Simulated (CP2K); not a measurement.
# PM3 run of CHClFNOSi (SMILES O=C=N[SiH](F)Cl)

Aim: the energy change on altering one bond length of CHClFNOSi at PM3, from 2 runs. 

Program for the calculation: CP2K 2026.2.

1 further run of the same task is left out (set aside as unsound or not needed).

## (1) Starting point

CHClFNOSi has 7 atoms, charge 0, and is taken as a singlet. SMILES: `O=C=N[SiH](F)Cl`. The coordinates come from a PBE0-D4/def2-TZVP relaxation. This is one conformer, not always the lowest.

Bond lengths: O1–C2 1.159 Å, C2–N3 1.198 Å, N3–Si4 1.686 Å, Si4–F5 1.581 Å, Si4–Cl6 2.029 Å, Si4–H7 1.466 Å. Angles: O1–C2–N3 177.6°, C2–N3–Si4 156.6°, N3–Si4–F5 108.1°, N3–Si4–Cl6 110.5°, F5–Si4–Cl6 108.3°, N3–Si4–H7 110.6°, F5–Si4–H7 109.0°, Cl6–Si4–H7 110.3°.

## (2) Energy and gradient at PM3

qs.inp

```
&GLOBAL
  PROJECT_NAME qs
  RUN_TYPE ENERGY_FORCE
  PRINT_LEVEL MEDIUM
&END GLOBAL
&FORCE_EVAL
  METHOD QS
  &DFT
    &QS
      METHOD PM3
      EPS_DEFAULT 1.0E-10
      &SE
        &COULOMB
          CUTOFF [angstrom] 50
          RC_RANGE [angstrom] 0
        &END COULOMB
        &EXCHANGE
          CUTOFF [angstrom] 50
          RC_RANGE [angstrom] 0
        &END EXCHANGE
      &END SE
    &END QS
    &POISSON
      PERIODIC NONE
      POISSON_SOLVER ANALYTIC
    &END POISSON
    &SCF
      SCF_GUESS ATOMIC
      EPS_SCF 1.0E-06
      MAX_SCF 50
      &OT
        MINIMIZER DIIS
        PRECONDITIONER FULL_ALL
      &END OT
      &OUTER_SCF
        EPS_SCF 1.0E-06
        MAX_SCF 5
      &END OUTER_SCF
    &END SCF
    &PRINT
      &MOMENTS
        PERIODIC F
        REFERENCE COM
        MAX_MOMENT 1
      &END MOMENTS
      &MO_CUBES
        NLUMO 1
        NHOMO -1
        WRITE_CUBE F
      &END MO_CUBES
      &HIRSHFELD OFF
      &END HIRSHFELD
    &END PRINT
  &END DFT
  &SUBSYS
    &CELL
      ABC 18.4 20.4 19.1
      PERIODIC NONE
    &END CELL
    &COORD
      O      0.815200    -2.357500     1.658700
      C      0.512200    -1.559700     0.874600
      N      0.199300    -0.771000     0.028300
      Si    -0.274200     0.722000    -0.596700
      F      0.917700     1.292700    -1.464400
      Cl    -0.652900     2.033600     0.904000
      H     -1.456100     0.571700    -1.450200
    &END COORD
    &TOPOLOGY
      &CENTER_COORDINATES
      &END CENTER_COORDINATES
    &END TOPOLOGY
  &END SUBSYS
  &PRINT
    &FORCES ON
    &END FORCES
  &END PRINT
&END FORCE_EVAL
```

The run is started by

```sh
OMP_NUM_THREADS=1 cp2k.psmp qs.inp > qs.out
```

The program printed:

```text
CP2K| version string:                                       CP2K version 2026.2
[...]
 GLOBAL| Method name                                                        CP2K
[...]
 GLOBAL| Run type                                                   ENERGY_FORCE
[...]
                             - Atoms:                                          7
[...]
                             - Spherical basis functions:                     25
[...]
 Number of electrons:                                                         34
[...]
     1 OT DIIS     0.15E+00    0.0     0.35924205       -46.2756761511 -4.63E+01
[...]
     7 OT DIIS     0.15E+00    0.0     0.00000053       -52.2943696601 -2.61E-10
  *** SCF run converged in     7 steps ***
  Core-core repulsion energy [eV]:                           2303.91747988882662
  Core Hamiltonian energy [eV]:                             -2330.71350395066156
  Two-electron integral energy [eV]:                        -2792.41228458987871
  Electronic energy [eV]:                                   -3726.91964624560160
  Total energy [eV]:                                        -1423.00216635677452
  Atomic reference energy [eV]:                              1415.68877246957845
  Heat of formation [kcal/mol]:                              -168.65088291138164
[...]
 SE_DIPOLE| Moment [Debye]          0.97156547      -0.06492252       2.13311730
 SE_DIPOLE| Derivative [a.u.]       0.00000000       0.00000000       0.00000000
 *** WARNING in qs_scf_post_se.F:140 :: Printing of MO cube files not ***
 *** implemented for Semi-Empirical method.                           ***
 ENERGY| Total FORCE_EVAL ( QS ) energy [hartree]            -52.294369660102703
 FORCES| Atomic forces [hartree/bohr]
 FORCES|   Atom     x               y               z               |f|
 FORCES|      1  1.86669225E-02 -5.19794523E-02  4.68424449E-02   7.24191418E-02
 FORCES|      2 -1.39650259E-03  1.25920258E-02 -7.28395007E-05   1.26694372E-02
 FORCES|      3 -8.47103815E-03  1.15155569E-02 -3.28766403E-02   3.58502443E-02
 FORCES|      4 -4.21092050E-03  1.87655037E-02 -1.74834364E-02   2.59912780E-02
 FORCES|      5  6.56767500E-03  4.58100004E-03  7.88671311E-04   8.04623631E-03
 FORCES|      6 -1.20907159E-05  6.12070444E-03  6.86271621E-03   9.19565348E-03
 FORCES|      7 -1.11440455E-02 -1.59533867E-03 -4.06091620E-03   1.19677022E-02
 FORCES| Sum    -1.11022302E-16  1.24900090E-16  2.77555756E-17
 FORCES| Total atomic force                                       1.69399989E-16
[...]
```

Wall time 0.99 s (1 thread of Arm Neoverse N1, shared host); peak memory 0.14 GiB.

## (3) The distorted shape, same level

run.inp

```
&FORCE_EVAL
  METHOD QS
  &DFT
    &QS
      METHOD PM3
      EPS_DEFAULT 1.0E-10
      &SE
        &COULOMB
          CUTOFF [angstrom] 50
          RC_RANGE [angstrom] 0
        &END COULOMB
        &EXCHANGE
          CUTOFF [angstrom] 50
          RC_RANGE [angstrom] 0
        &END EXCHANGE
      &END SE
    &END QS
    &POISSON
      PERIODIC NONE
      POISSON_SOLVER ANALYTIC
    &END POISSON
    &SCF
      SCF_GUESS ATOMIC
      EPS_SCF 1.0E-06
      MAX_SCF 50
      &OT
        MINIMIZER DIIS
        PRECONDITIONER FULL_ALL
      &END OT
      &OUTER_SCF
        EPS_SCF 1.0E-06
        MAX_SCF 5
      &END OUTER_SCF
    &END SCF
    &PRINT
      &MOMENTS
        PERIODIC F
        REFERENCE COM
        MAX_MOMENT 1
      &END MOMENTS
      &MO_CUBES
        NLUMO 1
        NHOMO -1
        WRITE_CUBE F
      &END MO_CUBES
      &HIRSHFELD OFF
      &END HIRSHFELD
    &END PRINT
  &END DFT
  &SUBSYS
    &CELL
      ABC 19.1 20.4 19.6
      PERIODIC NONE
    &END CELL
    &COORD
      O      0.100084    -2.699909     2.179303
      C     -0.202916    -1.902109     1.395203
      N     -0.515816    -1.113409     0.548903
      Si    -0.989316     0.379591    -0.076097
      F      0.917700     1.292700    -1.464400
      Cl    -1.368016     1.691191     1.424603
      H     -2.171216     0.229291    -0.929597
    &END COORD
    &TOPOLOGY
      &CENTER_COORDINATES
      &END CENTER_COORDINATES
    &END TOPOLOGY
  &END SUBSYS
  &PRINT
    &FORCES ON
    &END FORCES
  &END PRINT
&END FORCE_EVAL
&GLOBAL
  PROJECT_NAME run
  RUN_TYPE ENERGY_FORCE
  PRINT_LEVEL MEDIUM
&END GLOBAL
```

The run is started by

```sh
OMP_NUM_THREADS=1 cp2k.psmp -i run.inp > run.out 2>&1
```

The program printed:

```text
CP2K| version string:                                       CP2K version 2026.2
[...]
 GLOBAL| Method name                                                        CP2K
[...]
 GLOBAL| Run type                                                   ENERGY_FORCE
[...]
                             - Atoms:                                          7
[...]
                             - Spherical basis functions:                     25
[...]
 Number of electrons:                                                         34
[...]
     1 OT DIIS     0.15E+00    0.0     0.35520082       -46.3915204683 -4.64E+01
[...]
     7 OT DIIS     0.15E+00    0.0     0.00000042       -52.1398238707 -1.99E-10
  *** SCF run converged in     7 steps ***
  Core-core repulsion energy [eV]:                           2154.20796452864852
  Core Hamiltonian energy [eV]:                             -2336.03089865661650
  Two-electron integral energy [eV]:                        -2473.94765486319011
  Electronic energy [eV]:                                   -3573.00472608821201
  Total energy [eV]:                                        -1418.79676155956327
  Atomic reference energy [eV]:                              1415.68877246957845
  Heat of formation [kcal/mol]:                               -71.67193674917338
[...]
 SE_DIPOLE| Moment [Debye]          3.82560837       1.58109472      -0.81573146
 SE_DIPOLE| Derivative [a.u.]       0.00000000       0.00000000       0.00000000
 *** WARNING in qs_scf_post_se.F:140 :: Printing of MO cube files not ***
 *** implemented for Semi-Empirical method.                           ***
 ENERGY| Total FORCE_EVAL ( QS ) energy [hartree]            -52.139823870746866
 FORCES| Atomic forces [hartree/bohr]
 FORCES|   Atom     x               y               z               |f|
 FORCES|      1  1.57591000E-02 -4.73824909E-02  4.24785517E-02   6.55581958E-02
 FORCES|      2  7.20046034E-03  3.14595044E-03  9.01540879E-03   1.19591483E-02
 FORCES|      3 -1.32399659E-02  3.35202430E-02 -4.76814517E-02   5.97697601E-02
 FORCES|      4  4.30922534E-02  3.51889843E-02 -3.55055270E-02   6.59988588E-02
 FORCES|      5 -5.69835963E-02 -2.82123081E-02  4.33341743E-02   7.69474836E-02
 FORCES|      6  5.09923606E-03  1.36550652E-03 -2.20347203E-03   5.72032389E-03
 FORCES|      7 -9.27487585E-04  2.37411469E-03 -9.43768403E-03   9.77581370E-03
 FORCES| Sum     2.22044605E-16  1.59594560E-16 -2.35922393E-16
 FORCES| Total atomic force                                       3.61155930E-16
[...]
```

Run time: 1 s. Hardware: 1 thread of Arm Neoverse N1, shared host; peak memory 0.14 GiB.

## (4) What came out

Level: PM3.

| quantity | value |
| --- | --- |
| first shape: total energy | -52.29437 Eh |
| first shape: dipole moment | 2.34 D |
| first shape: heat of formation at this unrelaxed shape | -168.7 kcal/mol |
| first shape: largest force on an atom | 3.724 eV/Å |
| distorted shape: total energy | -52.13982 Eh |
| distorted shape: dipole moment | 4.22 D |
| distorted shape: heat of formation at this unrelaxed shape | -71.7 kcal/mol |
| distorted shape: largest force on an atom | 3.957 eV/Å |
| energy change with the Si4–F5 bond stretched from 1.581 to 2.529 Å | 4.205 eV |

In words: One bond (distorted shape) is far stretched, which a spin-restricted single reference describes badly. With the Si4–F5 bond stretched from 1.581 to 2.529 Å the energy rises by 4.21 eV (97 kcal/mol). The first shape isn't relaxed at this level, so the change isn't measured from a minimum. A restricted reference can't describe the breaking bond well at this length. The largest force (first shape) is 3.72 eV/Å: the shape isn't a stationary point for this species at this level.
